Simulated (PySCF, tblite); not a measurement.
# C4H13B2FGe: geometry, infrared bands and NMR shifts

Aim: predict the infrared bands and NMR shifts of C4H13B2FGe (`C[CH2][Ge@@H]([CH3])[BH]CBF`).

The runs use tblite 0.8.0 and PySCF 2.14.0, with density-fitted response routines of our own; the level of theory stands in each step. All values are computed, except where a source is named. Atoms count from 0, in the outputs and in this text.

## 1. The starting structure

21 atoms, charge 0, multiplicity 1; geometry from: force field or distance geometry start.

Bonds of the start (Å): C0–C1 1.51, C1–Ge2 1.92, Ge2–C3 1.94, Ge2–B4 2.04, B4–C5 1.58, C5–B6 1.59, B6–F7 1.44, C0–H8 1.11, C0–H9 1.09, C0–H10 1.11, C1–H11 1.11, C1–H12 1.13, Ge2–H13 1.55, C3–H14 1.12, C3–H15 1.11, C3–H16 1.10, B4–H17 1.18, C5–H18 1.11, C5–H19 1.11, B6–H20 1.19.

## 2. Relaxing the molecule with GFN2-xTB

The job: settings as JSON, then the geometry in Å.

```
{"job": {"kind": "relax", "xc": "GFN2-xTB", "basis": "xTB"}, "charge": 0, "multiplicity": 1}
C      2.949000     1.011100    -0.125000
C      1.733900     0.502400     0.605300
Ge     0.653800    -0.719700    -0.413500
C      0.107200    -2.215800     0.689900
B     -1.067800     0.251200    -0.903200
C     -2.001000     0.744400     0.275300
B     -3.537700     0.627900    -0.102100
F     -3.975300    -0.608400    -0.700800
H      2.623500     1.905500    -0.700800
H      3.437500     0.269100    -0.752000
H      3.663500     1.383800     0.632600
H      1.113000     1.374600     0.899000
H      2.043000    -0.041600     1.543900
H      1.322300    -1.193300    -1.724100
H      0.740400    -2.213100     1.611200
H     -0.940800    -2.081600     1.041200
H      0.168500    -3.164100     0.131900
H     -1.090500     0.831100    -1.928500
H     -1.796300     1.829500     0.406700
H     -1.776100     0.237500     1.235700
H     -4.379100     1.286600     0.431300
```

The run is started by

```
$ OMP_NUM_THREADS=1 python probes_run.py task.json out
```

One launch serves the whole session: the jobs run in the order shown.

Output:

```text
step      E/eV     max force
  0    -660.98197    3.047
  1    -661.38585    1.637
  2    -661.54511    2.132
  3    -661.61679    0.737
  4    -661.67199    0.444
  5    -661.69121    0.427
  6    -661.71672    0.457
  7    -661.73745    0.400
  8    -661.75512    0.340
  9    -661.76625    0.252
 10    -661.77437    0.231
 11    -661.78126    0.241
 12    -661.78678    0.225
 13    -661.79055    0.149
 14    -661.79360    0.108
 15    -661.79668    0.159
 16    -661.79995    0.210
 17    -661.80323    0.163
 18    -661.80636    0.127
 19    -661.80939    0.116
 20    -661.81223    0.151
 21    -661.81460    0.140
 22    -661.81672    0.125
 23    -661.81904    0.117
 24    -661.82204    0.172
 25    -661.82590    0.220
 26    -661.83029    0.179
 27    -661.83469    0.115
 28    -661.83896    0.141
 29    -661.84310    0.139
 30    -661.84670    0.148
 31    -661.84953    0.098
 32    -661.85207    0.114
 33    -661.85524    0.147
 34    -661.85915    0.156
 35    -661.86263    0.138
 36    -661.86508    0.109
 37    -661.86667    0.154
 38    -661.86903    0.124
 39    -661.87193    0.134
 40    -661.87665    0.091
 41    -661.87855    0.108
 42    -661.88138    0.130
 43    -661.88476    0.126
 44    -661.88852    0.136
 45    -661.89132    0.171
 46    -661.89319    0.149
 47    -661.89627    0.165
 48    -661.90045    0.179
 49    -661.90556    0.179
 50    -661.90914    0.167
 51    -661.91322    0.137
 52    -661.91757    0.147
 53    -661.92270    0.162
 54    -661.92509    0.270
 55    -661.92801    0.239
 56    -661.93215    0.130
 57    -661.93475    0.101
 58    -661.93775    0.194
 59    -661.93997    0.154
 60    -661.94288    0.165
 61    -661.94687    0.142
 62    -661.95195    0.147
 63    -661.95640    0.250
 64    -661.95454    0.328
 65    -661.96173    0.149
 66    -661.96370    0.114
 67    -661.96723    0.120
 68    -661.96844    0.116
 69    -661.97152    0.187
 70    -661.97398    0.182
 71    -661.97758    0.131
 72    -661.98092    0.149
 73    -661.98389    0.120
 74    -661.98569    0.137
 75    -661.98687    0.074
 76    -661.98775    0.086
 77    -661.98843    0.062
 78    -661.98906    0.082
 79    -661.98990    0.080
 80    -661.99069    0.088
 81    -661.99167    0.085
 82    -661.99246    0.071
 83    -661.99308    0.056
 84    -661.99379    0.078
 85    -661.99484    0.113
 86    -661.99617    0.115
 87    -661.99750    0.096
 88    -661.99872    0.090
 89    -661.99996    0.119
 90    -662.00158    0.175
 91    -662.00369    0.203
 92    -662.00660    0.170
 93    -662.00962    0.166
 94    -662.01339    0.156
 95    -662.01614    0.145
 96    -662.01915    0.093
 97    -662.02024    0.073
 98    -662.02123    0.069
 99    -662.02210    0.097
100    -662.02362    0.114
101    -662.02479    0.077
102    -662.02588    0.074
103    -662.02669    0.068
104    -662.02736    0.066
105    -662.02788    0.045
106    -662.02841    0.064
107    -662.02905    0.076
108    -662.02994    0.084
109    -662.03110    0.071
110    -662.03225    0.064
111    -662.03309    0.060
112    -662.03406    0.058
113    -662.03467    0.045
114    -662.03505    0.032
115    -662.03526    0.027
116    -662.03542    0.033
117    -662.03558    0.035
118    -662.03580    0.047
119    -662.03610    0.058
120    -662.03645    0.047
121    -662.03673    0.031
122    -662.03696    0.036
123    -662.03721    0.050
124    -662.03756    0.064
125    -662.03797    0.057
126    -662.03835    0.045
127    -662.03864    0.042
128    -662.03891    0.035
129    -662.03919    0.058
130    -662.03952    0.069
131    -662.03980    0.050
132    -662.03999    0.028
133    -662.04014    0.030
134    -662.04025    0.028
135    -662.04033    0.021
136    -662.04038    0.012
137    -662.04042    0.014
138    -662.04046    0.017
139    -662.04052    0.024
140    -662.04059    0.025
141    -662.04069    0.024
142    -662.04080    0.025
143    -662.04094    0.031
144    -662.04107    0.029
145    -662.04120    0.027
146    -662.04136    0.029
147    -662.04156    0.030
148    -662.04181    0.037
149    -662.04204    0.034
150    -662.04223    0.030
151    -662.04239    0.027
152    -662.04255    0.032
153    -662.04271    0.036
154    -662.04286    0.028
155    -662.04295    0.016
156    -662.04300    0.012
157    -662.04303    0.012
158    -662.04307    0.018
159    -662.04310    0.017
160    -662.04313    0.012
161    -662.04317    0.014
162    -662.04322    0.015
163    -662.04327    0.022
164    -662.04333    0.023
165    -662.04340    0.021
166    -662.04349    0.024
167    -662.04359    0.020
168    -662.04369    0.024
169    -662.04379    0.020
170    -662.04389    0.028
171    -662.04401    0.022
172    -662.04416    0.027
173    -662.04428    0.028
174    -662.04435    0.019
175    -662.04439    0.013
176    -662.04443    0.014
177    -662.04446    0.013
178    -662.04448    0.009
```

Relaxation path: (not every step is listed)

```csv
step,energy from step 0 (eV),largest force (eV/Å)
0,0.0000,3.0473
1,-0.4039,1.6371
2,-0.5631,2.1319
3,-0.6348,0.7365
4,-0.6900,0.4436
5,-0.7092,0.4274
6,-0.7347,0.4566
7,-0.7555,0.4004
8,-0.7731,0.3401
24,-0.8401,0.1723
40,-0.8947,0.0913
56,-0.9502,0.1298
72,-0.9989,0.1487
88,-1.0168,0.0903
104,-1.0454,0.0663
120,-1.0545,0.0469
136,-1.0584,0.0120
152,-1.0606,0.0316
168,-1.0617,0.0238
173,-1.0623,0.0283
174,-1.0624,0.0189
175,-1.0624,0.0125
176,-1.0625,0.0136
177,-1.0625,0.0127
178,-1.0625,0.0088
```

Close pairs (by a distance rule), those that changed most:

```csv
bond,before (Å),after (Å),change (Å)
B6–F7,1.442,1.318,-0.124
C1–Ge2,1.923,2.007,+0.084
Ge2–C3,1.938,1.984,+0.047
C1–H12,1.128,1.090,-0.038
C3–H14,1.118,1.086,-0.032
C3–H15,1.113,1.087,-0.027
C5–H18,1.112,1.088,-0.024
C0–H8,1.112,1.089,-0.023
```

The end geometry stands in the next job.

## 3. Infrared spectrum with GFN2-xTB

The job: settings as JSON, then the geometry in Å.

```
{"job": {"kind": "ir", "xc": "GFN2-xTB", "basis": "xTB"}, "charge": 0, "multiplicity": 1}
C      2.719642     1.211402    -0.096104
C      1.978461     0.143710     0.695139
Ge     0.469755    -0.688680    -0.333452
C     -0.191309    -2.177195     0.799864
B     -0.864291     0.744523    -0.844382
C     -1.998938     1.136046     0.161340
B     -3.196594     0.186776    -0.213863
F     -3.120670    -1.083618     0.127302
H      2.048378     2.024620    -0.368901
H      3.124832     0.788487    -1.013091
H      3.544912     1.626941     0.481765
H      1.574999     0.581745     1.610561
H      2.676849    -0.635621     1.001597
H      1.153351    -1.350627    -1.521844
H      0.611748    -2.869961     1.034304
H     -0.593475    -1.796673     1.735106
H     -0.981134    -2.727960     0.299330
H     -0.809162     1.305756    -1.869584
H     -2.297623     2.179406     0.089033
H     -1.700886     0.907723     1.185995
H     -4.157766     0.510143    -0.805882
```

Output:

```text
mode    cm-1     km/mol
  1      -8.2      0.33
  2      44.2      0.13
  3      55.6      1.78
  4      72.8      0.43
  5     101.7      0.28
  6     117.1      0.83
  7     126.9      0.77
  8     150.3      0.21
  9     196.4      0.14
 10     221.3      0.17
 11     255.7      2.56
 12     267.5      2.31
 13     392.1     10.48
 14     498.0      4.66
 15     536.4     39.02
 16     579.1     46.76
 17     592.0     12.63
 18     631.2     40.76
 19     648.9     42.15
 20     702.4     57.25
 21     743.1     60.43
 22     783.7     80.41
 23     825.0    127.38
 24     831.2      9.10
 25     903.5     18.07
 26     952.0     55.24
 27     966.9     23.25
 28    1006.4      5.97
 29    1036.8     27.67
 30    1047.4     42.88
 31    1067.4    419.31
 32    1072.3     22.60
 33    1106.3     52.35
 34    1235.9      3.08
 35    1251.9     15.90
 36    1269.3    277.93
 37    1327.1      0.44
 38    1413.9      0.50
 39    1454.6      1.13
 40    1466.1      2.17
 41    1471.3      0.36
 42    1472.4      0.36
 43    1504.4      1.75
 44    1506.4      2.77
 45    1870.5    589.19
 46    2609.9    154.55
 47    2641.8    136.53
 48    2945.9     48.89
 49    2967.9     22.80
 50    2971.1     28.24
 51    2999.0     68.72
 52    3007.7     46.35
 53    3012.7     42.55
 54    3014.6     22.63
 55    3022.0     38.38
 56    3023.8     30.08
 57    3036.3     15.77
```

The strongest bands and the atoms that carry them (share of the mass-weighted mode):

```csv
cm⁻¹,km/mol,atoms
784,80.4,"H16 39 %, H14 29 %, C3 15 %"
825,127.4,"H15 32 %, H13 25 %, H14 18 %, C3 16 %"
1067,419.3,"C5 23 %, H19 20 %, H20 16 %, H18 11 %"
1269,277.9,"B6 64 %, F7 20 %"
1870,589.2,H13 99 %
2610,154.6,H20 92 %
2642,136.5,H17 92 %
2999,68.7,H10 83 %
```

## 4. NMR shieldings: PBE0/pcSseg-1

Same as in step 3 but for these lines:

```diff
@@ -1,2 +1,2 @@
-{"job": {"kind": "ir", "xc": "GFN2-xTB", "basis": "xTB"}, "charge": 0, "multiplicity": 1}
+{"job": {"kind": "nmr", "xc": "PBE0", "basis": "pcSseg-1"}, "charge": 0, "multiplicity": 1}
 C      2.719642     1.211402    -0.096104
```

With the program's defaults for keys left out, this is: GIAO PBE0/pcSseg-1 NMR shielding, non-relativistic, gas phase.

Output:

```text
coarse grid: 75936 points
cycle   1  E = -2385.8302293654  dE = -2.269e-01  |g| = 1.035e+00  |ddm| = 3.951e+00
cycle   2  E = -2385.7623876784  dE =  6.784e-02  |g| = 1.169e+00  |ddm| = 1.263e+00
cycle   3  E = -2385.9515958322  dE = -1.892e-01  |g| = 1.374e-01  |ddm| = 8.058e-01
cycle   4  E = -2385.9543362506  dE = -2.740e-03  |g| = 5.877e-02  |ddm| = 1.240e-01
cycle   5  E = -2385.9548705606  dE = -5.343e-04  |g| = 6.861e-03  |ddm| = 4.114e-02
cycle   6  E = -2385.9548816719  dE = -1.111e-05  |g| = 2.333e-03  |ddm| = 1.098e-02
cycle   7  E = -2385.9548831326  dE = -1.461e-06  |g| = 6.578e-04  |ddm| = 2.878e-03
final grid: 161728 points
cycle   8  E = -2385.9548949459  dE = -1.063e-07  |g| = 7.973e-04  |ddm| = 3.212e-03
cycle   9  E = -2385.9548948427  dE =  1.032e-07  |g| = 1.019e-03  |ddm| = 1.642e-03
cycle  10  E = -2385.9548951176  dE = -2.749e-07  |g| = 5.999e-05  |ddm| = 9.125e-04
cycle  11  E = -2385.9548951186  dE = -1.023e-09  |g| = 1.612e-05  |ddm| = 7.874e-05
cycle  12  E = -2385.9548951187  dE = -5.366e-11  |g| = 4.847e-06  |ddm| = 1.543e-05
converged SCF energy = -2385.9548951187

GIAO shielding tensors (ppm)
atom      isotropic    diamagn.    paramagn.     s11        s22        s33       span
  0 C      170.349     246.832     -76.483    159.334    164.621    187.091     27.758
  1 C      170.429     252.037     -81.608    156.297    168.094    186.895     30.597
  2 Ge    1483.899    2758.705   -1274.806   1448.114   1463.274   1540.308     92.194
  3 C      192.038     251.525     -59.486    186.989    190.622    198.503     11.514
  4 B      -16.430     195.628    -212.058   -135.511    -48.771    134.992    270.503
  5 C      128.647     260.618    -131.971     45.541    143.481    196.919    151.378
  6 B       45.236     188.149    -142.913    -16.580     65.878     86.410    102.989
  7 F      145.222     472.380    -327.158    -34.491     -4.977    475.135    509.626
  8 H       31.071      31.102      -0.031     25.810     30.462     36.942     11.132
  9 H       30.343      29.974       0.369     25.694     29.169     36.166     10.472
 10 H       30.304      27.634       2.669     24.942     27.286     38.683     13.741
 11 H       30.577      33.666      -3.089     25.673     30.362     35.695     10.022
 12 H       30.681      32.257      -1.575     25.101     30.206     36.737     11.637
 13 H       27.640      32.142      -4.502     21.366     23.025     38.529     17.163
 14 H       31.492      30.747       0.745     25.998     29.047     39.431     13.433
 15 H       31.107      32.477      -1.370     26.871     28.356     38.094     11.224
 16 H       31.300      30.990       0.310     26.150     27.949     39.800     13.650
 17 H       21.001      31.766     -10.765      9.725     25.880     27.398     17.673
 18 H       27.940      30.442      -2.502     25.788     26.942     31.089      5.301
 19 H       27.982      35.381      -7.399     23.748     29.077     31.121      7.373
 20 H       26.163      27.405      -1.242     24.341     24.886     29.262      4.921
```

It took 93 s on 1 thread of Arm Neoverse N1, shared host; peak memory 1.1 GiB.

Shifts follow as δ = σ(reference) − σ, with reference shieldings (ppm) from runs at the same level and on the same kind of geometry: 1H TMS 31.72, 13C TMS 186.9, 19F CFCl3 170.9, 11B BF3·OEt2 100.1, 73Ge GeMe4 1331. The references are single molecules in the gas phase, so shifts against H2O, NH3, PH3, H3PO4 or CFCl3 are not on the usual liquid scales and can be off by tens of ppm. Atoms listed in one row are averaged.

```csv
atoms,environment,σ (ppm),δ (ppm)
C5,sp3 CH2 bonded to 2 B,128.6,58.3
C0,methyl carbon,170.3,16.6
C1,sp3 CH2 bonded to Ge,170.4,16.5
C3,methyl carbon bonded to Ge,192.0,-5.1
H17,"hydrogen on a boron bonded to C, Ge",21.00,10.72
H20,"hydrogen on a boron bonded to C, F",26.16,5.55
H13,"hydrogen on a germanium bonded to 2 C, B",27.64,4.08
H18,hydrogen on an sp3 CH2 bonded to 2 B,27.94,3.78
H19,hydrogen on an sp3 CH2 bonded to 2 B,27.98,3.74
"H8, H9, H10",hydrogen on a methyl carbon,30.57,1.14
H11,hydrogen on an sp3 CH2 bonded to Ge,30.58,1.14
H12,hydrogen on an sp3 CH2 bonded to Ge,30.68,1.04
"H14, H15, H16",hydrogen on a methyl carbon bonded to Ge,31.30,0.42
Ge2,"germanium bonded to 2 C, B, H",1484,-153
B4,"boron bonded to C, Ge, H",-16.4,116.5
B6,"boron bonded to C, F, H",45.2,54.8
F7,fluorine bonded to B,145.2,25.7
```

The run also stored atomic charges by several schemes (e):

```csv
atoms,Mulliken,IAO,Hirshfeld,ESP fit
C0,-0.27,-0.41,-0.12,-0.34
C1,-0.50,-0.47,-0.14,0.06
Ge2,0.26,0.62,0.29,0.32
C3,-0.52,-0.66,-0.21,-0.63
B4,0.07,-0.05,0.10,0.29
C5,-0.61,-0.56,-0.22,-0.46
B6,0.49,0.44,0.25,0.54
F7,-0.28,-0.30,-0.11,-0.26
```

Mayer bond orders: C0–C1 1.04, C1–Ge2 0.94, Ge2–C3 1.03, Ge2–B4 0.98, B4–C5 1.01, C5–B6 0.96, B6–F7 1.13.

## 5. Results

| quantity | value |
| --- | --- |
| strongest single infrared mode (GFN2-xTB) | 1870 cm⁻¹, 589 km/mol |
| zero-point energy (GFN2-xTB) | 101.5 kcal/mol |
| 13C shifts against TMS (PBE0/pcSseg-1) | 58.3, 16.6, 16.5, -5.1 ppm |
| 1H shifts against TMS (PBE0/pcSseg-1, means over atoms taken as alike) | 10.72, 5.55, 4.08, 3.78, 3.74, 1.14, 1.14, 1.04, 0.42 ppm |
| 73Ge shifts against GeMe4 (PBE0/pcSseg-1) | -153 ppm |
| 11B shifts against BF3·OEt2 (PBE0/pcSseg-1) | 116.5, 54.8 ppm |
| 19F shifts against CFCl3 (PBE0/pcSseg-1) | 25.7 ppm |

In words: Relaxing lowered the energy by 1.063 eV in 178 steps; the close pair that moved most is B6–F7, from 1.442 to 1.318 Å. The lowest mode is slightly imaginary (8i cm⁻¹), a soft motion within the noise of the Hessian, so the minimum is not strictly shown. The strongest single mode, at 1870 cm⁻¹, moves mainly H13. GFN2-xTB is a fitted tight-binding method: band positions and strengths are rough. Its intensities can rank the bands wrongly. At PBE0/pcSseg-1: Shielding is most anisotropic at F7 (span 510 ppm, paramagnetic term -327 ppm). Spin-orbit coupling is left out, which matters for shieldings and couplings at and beside the heavy atoms.
